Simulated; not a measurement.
# C2H6BBr: energies of removing a hydrogen, by script

Wanted for C2H6BBr: energies of removing a hydrogen.

Computed with an electronic-structure code, driven from Python. Level of theory: CAM-B3LYP/def2-TZVP.

## Step 1: Starting point

Bond lengths: C1–B2 1.522 Å, B2–C3 1.561 Å, C3–Br4 2.024 Å, C1–H5 1.141 Å, C1–H6 1.156 Å, C1–H7 1.134 Å, B2–H8 1.160 Å, C3–H9 1.133 Å, C3–H10 1.139 Å. Angles (14 of 15 angles, heavy atoms first): C1–B2–C3 120.1°, B2–C3–Br4 110.6°, C1–B2–H8 120.9°, C3–B2–H8 118.9°, B2–C1–H5 112.6°, B2–C1–H6 112.2°, B2–C1–H7 112.3°, B2–C3–H9 113.9°, B2–C3–H10 111.4°, Br4–C3–H9 107.2°, Br4–C3–H10 107.3°, H5–C1–H6 106.2°, H5–C1–H7 107.5°, H6–C1–H7 105.5°.

Input file c2h6bbr.xyz:

```xyz
10

C    -1.07810    0.42410   -0.75800
B    -0.14620   -0.59090   -0.11060
C     0.96220   -0.11660    0.88090
Br    2.79930   -0.59310    0.17780
H    -1.84170   -0.06170   -1.45280
H    -1.68640    1.01870    0.02440
H    -0.51430    1.20250   -1.36040
H    -0.21910   -1.71880   -0.37320
H     0.95720    0.99920    1.07620
H     0.85030   -0.61470    1.89870
```

## Step 2: The script

Input file c2h6bbr.py:

```python
# -*- coding: utf-8 -*-
'''Cost of removing each kind of hydrogen from C2H6BBr, fragments frozen.'''

import dft as az


def energy(molecule, charge=0, unpaired=0):
    calc = molecule.calculation().basis(gaussian='def2-TZVP').functional('cam_b3lyp')
    if charge:
        calc = calc.charge(charge)
    if unpaired:
        calc = calc.spin('collinear', total=unpaired)
    report = calc.run(threads=1, backend='cpu').report
    if report['published_state_doubts']:
        print('  doubts:', report['published_state_doubts'])
    return report['free_energy_ev']

def without(molecule, index):
    rest = az.Crystal.molecule()
    for i, site in enumerate(molecule.cartesian_sites):
        if i != index:
            rest = rest.atom(site.symbol, site.position_ang)
    return rest


def main():
    mol = az.Crystal.molecule_from_extxyz('c2h6bbr.xyz')

    whole = energy(mol, 0)
    hydrogen = energy(az.Crystal.molecule().atom('H', (0, 0, 0)), 0, 1)
    print(f'E(molecule) = {whole:.5f} eV, E(H) = {hydrogen:.5f} eV')
    for index in [6, 7, 9]:
        radical = energy(without(mol, index), 0, 1)
        print(f'H{index}: homolysis {23.060548 * (radical + hydrogen - whole):.1f} kcal/mol')


if __name__ == '__main__':
    main()
```

## Step 3: Launch

On the command line:

```bash
$ python c2h6bbr.py
```

Standard output:

```text
E(molecule) = -72896.80488 eV, E(H) = -13.57334 eV
H6: homolysis 110.9 kcal/mol
H7: homolysis 109.5 kcal/mol
H9: homolysis 105.6 kcal/mol
```

Wall time 55 s (1 thread of Arm Neoverse V1, shared host); peak memory 0.62 GiB.

## Step 4: What the script built

Run 5 starts from these 9 atoms:

```xyz
9

C    -1.078    0.424   -0.758
B    -0.146   -0.591   -0.111
C     0.962   -0.117    0.881
Br    2.799   -0.593    0.178
H    -1.842   -0.062   -1.453
H    -1.686    1.019    0.024
H    -0.514    1.202   -1.360
H    -0.219   -1.719   -0.373
H     0.957    0.999    1.076
```

Lines on the test bed's own set-up are left out of the output.

A comment line of the script is reworded here; the code is as run.

## Step 5: What each run gave

From the records of these 5 runs:

```
run   system  unpaired or total moment  energy (eV)  <S²>  SCF cycles  CPU time (s)
  1  C2H6BBr                   not set  -72896.8049  0.00          18           7.7
  2        H                         1     -13.5733  0.75           8          0.09
  3  C2H5BBr                         1  -72878.4210  0.75          21            15
  4  C2H5BBr                         1  -72878.4835  0.75          23            17
  5  C2H5BBr                         1  -72878.6504  0.76          21            16
```

Totals carry meaning only in balanced differences at one level of theory.

## Step 6: Summary of results

| quantity | value |
| --- | --- |
| weakest bond to hydrogen among those tried (homolysis) | H9 (counted from 0), 105.6 kcal/mol |
| runs compared | 5 |

In words: Atoms are numbered as in the script, from 0. The fragments aren't relaxed and zero-point energy is left out, so these aren't bond dissociation enthalpies. All 5 runs converged (8 to 23 cycles). The geometry is a force-field or estimated start, not a minimum of this method, and the basis set is short of its limit. All parts are taken at fixed geometry, without zero-point energy. The spin-orbit lowering of heavy atoms is left out.
